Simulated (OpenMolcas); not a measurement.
**B2O2 (SMILES O=BB=O), step by step**

Aim: a single-point energy (singlet B2O2, HF/ANO-S-MB), then the energy (singlet B2O2, CASSCF(8,8)/ANO-S-VTZP), then a single-point energy (singlet B2O2, CASPT2(8,8)/ANO-S-VTZP), then a single-point energy (triplet B2O2, CASPT2(8,8)/ANO-S-VTZP) of B2O2. 

The calculation is run with OpenMolcas 26.06.

## 1. The molecule

B2O2 has 4 atoms, charge 0, and is taken as a singlet. SMILES: `O=BB=O`. Geometry: relaxed at PBE0-D4/def2-TZVP.

Bond lengths: O1–B2 1.197 Å, B2–B3 1.640 Å, B3–O4 1.197 Å. Angles: O1–B2–B3 180.0°, B2–B3–O4 180.0°.

## 2. A single-point energy at HF/ANO-S-MB (run 1)

step1.inp

```
&gateway
coord
4
bohr
O     -1.40423659     0.86882048     3.43486069
B     -0.57126421     0.35351107     1.39673437
B      0.57098075    -0.35322761    -1.39692335
O      1.40450115    -0.86912284    -3.43467172
basis=ANO-S-MB
group=NoSym
&seward
&scf
prorbitals=1 1
```

Command:

```sh
$ export MOLCAS_MEM=1860
$ pymolcas step1.inp > step1.log
```

The program printed:

```text
--- Start Module: gateway ---
[...]
--- Stop Module: gateway /rc=_RC_ALL_IS_WELL_ ---
--- Start Module: seward ---
[...]
      Basis functions           20
--- Stop Module: seward /rc=_RC_ALL_IS_WELL_ ---
--- Start Module: scf ---
[...]
       Convergence after  10 Iterations
[...]
::    Total SCF energy                               -198.8216864370
[...]
      Total spin, S                                     0.0000000000
[...]
      Total electronic charge=   26.000000
      Total            charge=   -0.000000
[...]
      Dipole Moment (debye):
      Origin of the operator (angstrom)=    0.0000   -0.0000    0.0000
                   X= -6.3411E-04               Y=  6.7720E-04               Z= -4.3287E-04           Total=  1.0238E-03
      Quadrupole Moment (debye*angstrom):
[...]
--- Stop Module: scf /rc=_RC_ALL_IS_WELL_ ---
[...]
```

It took 1.8 s on 1 thread of Arm Neoverse V1, shared host; peak memory 0.37 GiB.

## 3. The energy at CASSCF(8,8)/ANO-S-VTZP (RICD fitting) (run 2)

step2.inp

```
* B2O2 CASSCF

&gateway
  coord
  4
  bohr
  O     -1.40423659     0.86882048     3.43486069
  B     -0.57126421     0.35351107     1.39673437
  B      0.57098075    -0.35322761    -1.39692335
  O      1.40450115    -0.86912284    -3.43467172
  basis = ANO-S-MB
  group = NoSym

&seward

&rasscf
  fileorb = $CurrDir/step1.ScfOrb
  spin = 1
  nactel = 8 0 0
  inactive = 9
  ras2 = 8
  orblisting = Nothing
>>> COPY $Project.RunFile RUNFIL1
>>> COPY $Project.RasOrb INPORB

&gateway
  coord
  4
  bohr
  O     -1.40423659     0.86882048     3.43486069
  B     -0.57126421     0.35351107     1.39673437
  B      0.57098075    -0.35322761    -1.39692335
  O      1.40450115    -0.86912284    -3.43467172
  basis = ANO-S-VTZP
  group = NoSym
  ricd

&seward
>>> COPY $Project.RunFile RUNFIL2

&expbas

&rasscf
  fileorb = $Project.ExpOrb
  spin = 1
  nactel = 8 0 0
  inactive = 9
  ras2 = 8
  orblisting = Nothing
  orbappear = Compact
```

Command:

```sh
$ export MOLCAS_MEM=1860
$ pymolcas step2.inp > step2.log
```

The program printed, cut to the lines that bear on the results:

```text
--- Start Module: gateway ---
[...]
--- Stop Module: gateway /rc=_RC_ALL_IS_WELL_ ---
[...]
      Basis functions           20
[...]
      Number of active orbitals                  8
[...]
      Spin quantum number                      0.0
[...]
      Active orbitals                            8
[...]
      Number of CSFs                          1764
[...]
      Number of root(s) required                 1
[...]
      Convergence after 13 iterations
[...]
      printout of CI-coefficients larger than  0.05 for root  1
      energy=    -198.961009
      conf/sym  11111111     Coeff  Weight
             1  22220000  -0.93814 0.88010
            20  22200200   0.08250 0.00681
            29  22udud00  -0.07416 0.00550
            42  2u2d0ud0  -0.11675 0.01363
            51  u22du0d0   0.05256 0.00276
            55  u22d0u0d   0.05018 0.00252
[...]
      Natural orbitals and occupation numbers for root  1
      sym 1:   1.940608   1.940608   1.932924   1.932925   0.081525   0.081525   0.044942   0.044943
      ************************************************************************************************************************
      *                                                    Final results                                                     *
[...]
::    RASSCF root number  1 Total energy:   -198.96100863
[...]
      Basis functions           92
[...]
--- Start Module: expbas ---
[...]
--- Stop Module: expbas /rc=_RC_ALL_IS_WELL_ ---
--- Start Module: rasscf ---
[...]
      Convergence after 17 iterations
[...]
      Natural orbitals and occupation numbers for root  1
      sym 1:   1.956121   1.956121   1.951953   1.951953   0.055731   0.055731   0.036195   0.036195
      ************************************************************************************************************************
      *                                                    Final results                                                     *
[...]
::    RASSCF root number  1 Total energy:   -199.37858902
[...]
      Total electronic charge=   26.000000
      Total            charge=   -0.000000
[...]
      Dipole Moment (debye):
      Origin of the operator (angstrom)=    0.0000   -0.0000    0.0000
                   X= -5.8234E-04               Y=  6.2330E-04               Z= -4.0693E-04           Total=  9.4510E-04
      Quadrupole Moment (debye*angstrom):
[...]
--- Stop Module: rasscf /rc=_RC_ALL_IS_WELL_ ---
[...]
```

Wall time 9.9 s (1 thread of Arm Neoverse V1, shared host); peak memory 0.37 GiB.

## 4. The energy at CASPT2(8,8)/ANO-S-VTZP (RICD fitting, ipea shift 0.25 Eh, pt2 variant SS) (run 3)

step3.inp

```
&gateway
 coord
 4
 bohr
 O     -1.40423659     0.86882048     3.43486069
 B     -0.57126421     0.35351107     1.39673437
 B      0.57098075    -0.35322761    -1.39692335
 O      1.40450115    -0.86912284    -3.43467172
 basis
 ANO-S-VTZP
 group
 NoSym
 ricd

&seward

&rasscf
 fileorb
 $CurrDir/step2.RasOrb
 spin
 1
 nactel
 8 0 0
 inactive
 9
 ras2
 8
 orblisting
 Nothing
 orbappear
 Compact

&caspt2
 imaginary
 0.2
```

Command:

```sh
$ export MOLCAS_MEM=1860
$ pymolcas step3.inp > step3.log
```

The program printed:

```text
--- Start Module: gateway ---
[...]
--- Stop Module: gateway /rc=_RC_ALL_IS_WELL_ ---
[...]
      Basis functions           92
[...]
--- Start Module: rasscf ---
[...]
      Number of active orbitals                  8
[...]
      Spin quantum number                      0.0
[...]
      Active orbitals                            8
[...]
      Number of CSFs                          1764
[...]
      Number of root(s) required                 1
[...]
      Convergence after  5 iterations
[...]
      printout of CI-coefficients larger than  0.05 for root  1
      energy=    -199.378589
      conf/sym  11111111     Coeff  Weight
             1  22220000   0.95486 0.91176
            20  22200200  -0.06827 0.00466
            29  22udud00   0.06025 0.00363
            42  2u2d0ud0   0.10481 0.01098
            58  22022000  -0.06827 0.00466
            84  u2d2u00d   0.10481 0.01098
[...]
      Natural orbitals and occupation numbers for root  1
      sym 1:   1.956122   1.956122   1.951955   1.951955   0.055728   0.055728   0.036194   0.036194
      ************************************************************************************************************************
      *                                                    Final results                                                     *
[...]
::    RASSCF root number  1 Total energy:   -199.37858902
[...]
      Total electronic charge=   26.000000
      Total            charge=   -0.000000
[...]
      Dipole Moment (debye):
      Origin of the operator (angstrom)=    0.0000   -0.0000    0.0000
                   X= -5.8274E-04               Y=  6.2358E-04               Z= -4.0670E-04           Total=  9.4543E-04
      Quadrupole Moment (debye*angstrom):
[...]
--- Stop Module: rasscf /rc=_RC_ALL_IS_WELL_ ---
[...]
--- Start Module: caspt2 ---
[...]
      E2 (Variational):          -0.4162112047
      Total energy:            -199.7948002216
[...]
      Reference weight:           0.90083
[...]
::    CASPT2 Root  1     Total energy:   -199.79480022
[...]
--- Stop Module: caspt2 /rc=_RC_ALL_IS_WELL_ ---
[...]
```

It took 7.8 s on 1 thread of Arm Neoverse V1, shared host; peak memory 0.083 GiB.

## 5. The triplet: the energy at CASPT2(8,8)/ANO-S-VTZP (RICD fitting, ipea shift 0.25 Eh, pt2 variant SS) (run 4)

step4.inp

```
* B2O2 CASPT2
&GATEWAY
Coord
4
angstrom
O       -0.743090       0.459760       1.817650
B       -0.302300       0.187070       0.739120
B        0.302150      -0.186920      -0.739220
O        0.743230      -0.459920      -1.817550
Basis=ANO-S-VTZP
Group=NoSym
RICD
&SEWARD
&RASSCF
FileOrb=$CurrDir/step2.RasOrb
Spin=3
Nactel=8 0 0
Inactive=9
Ras2=8
OrbListing=Nothing
OrbAppear=Compact
&CASPT2
Imaginary=0.2
```

Command:

```sh
$ export MOLCAS_MEM=1860
$ pymolcas step4.inp > step4.log
```

The program printed:

```text
--- Start Module: gateway ---
[...]
--- Stop Module: gateway /rc=_RC_ALL_IS_WELL_ ---
[...]
      Basis functions           92
[...]
--- Start Module: rasscf ---
[...]
      Number of active orbitals                  8
[...]
      Spin quantum number                      1.0
[...]
      Active orbitals                            8
[...]
      Number of CSFs                          2352
[...]
      Number of root(s) required                 1
[...]
      Convergence after 31 iterations
[...]
      printout of CI-coefficients larger than  0.05 for root  1
      energy=    -199.129088
      conf/sym  11111111     Coeff  Weight
             2  222u0u00   0.68871 0.47432
             5  22u2u000  -0.68871 0.47432
           325  202u0u20  -0.05701 0.00325
           387  022u0u02  -0.05714 0.00327
           516  20u2u020   0.05714 0.00327
           578  02u2u002   0.05701 0.00325
      Natural orbitals and occupation numbers for root  1
      sym 1:   1.956134   1.956134   1.495358   1.495359   0.513107   0.513106   0.035401   0.035401
      ************************************************************************************************************************
      *                                                    Final results                                                     *
[...]
::    RASSCF root number  1 Total energy:   -199.12908812
[...]
      Total electronic charge=   26.000000
      Total            charge=   -0.000000
[...]
      Dipole Moment (debye):
      Origin of the operator (angstrom)=    0.0000   -0.0000    0.0000
                   X= -1.3519E+00               Y=  8.3665E-01               Z=  3.3058E+00           Total=  3.6683E+00
      Quadrupole Moment (debye*angstrom):
[...]
--- Stop Module: rasscf /rc=_RC_ALL_IS_WELL_ ---
[...]
--- Start Module: caspt2 ---
[...]
      E2 (Variational):          -0.4375585024
      Total energy:            -199.5666466242
[...]
      Reference weight:           0.89138
[...]
::    CASPT2 Root  1     Total energy:   -199.56664662
[...]
--- Stop Module: caspt2 /rc=_RC_ALL_IS_WELL_ ---
[...]
```

Wall time 14 s (1 thread of Arm Neoverse V1, shared host); peak memory 0.083 GiB.

## 6. All runs side by side

| run | level | integral approximation | active rule | partner | energy (Eh) | dipole moment (D) of the reference | wall time |
| --- | --- | --- | --- | --- | --- | --- | --- |
| 1 | HF/ANO-S-MB | none | – | base | -198.821686 | 0.00 | 1.8 s |
| 2 | CASSCF(8,8)/ANO-S-VTZP (RICD fitting) | RICD | frontier window | base | -199.378589 | 0.00 | 9.9 s |
| 3 | CASPT2(8,8)/ANO-S-VTZP (RICD fitting, ipea shift 0.25 Eh, pt2 variant SS) | RICD | frontier window | base | -199.794800 | 0.00 | 7.8 s |
| 4 | CASPT2(8,8)/ANO-S-VTZP (RICD fitting, ipea shift 0.25 Eh, pt2 variant SS) | RICD | frontier window | triplet | – | – | 14 s |

## 7. What came out

```
                                                     quantity          value
                  run 3, CASPT2(8,8)/ANO-S-VTZP: total energy  -199.79480 Eh
run 3, CASPT2(8,8)/ANO-S-VTZP: dipole moment (CASSCF density)         0.00 D
```

In words: In run 1 the basis is minimal, so the values are rough. All runs together took 34 s, the longest 14 s. 1 of the 4 runs ended normally but are set aside, since settings or state are in doubt.
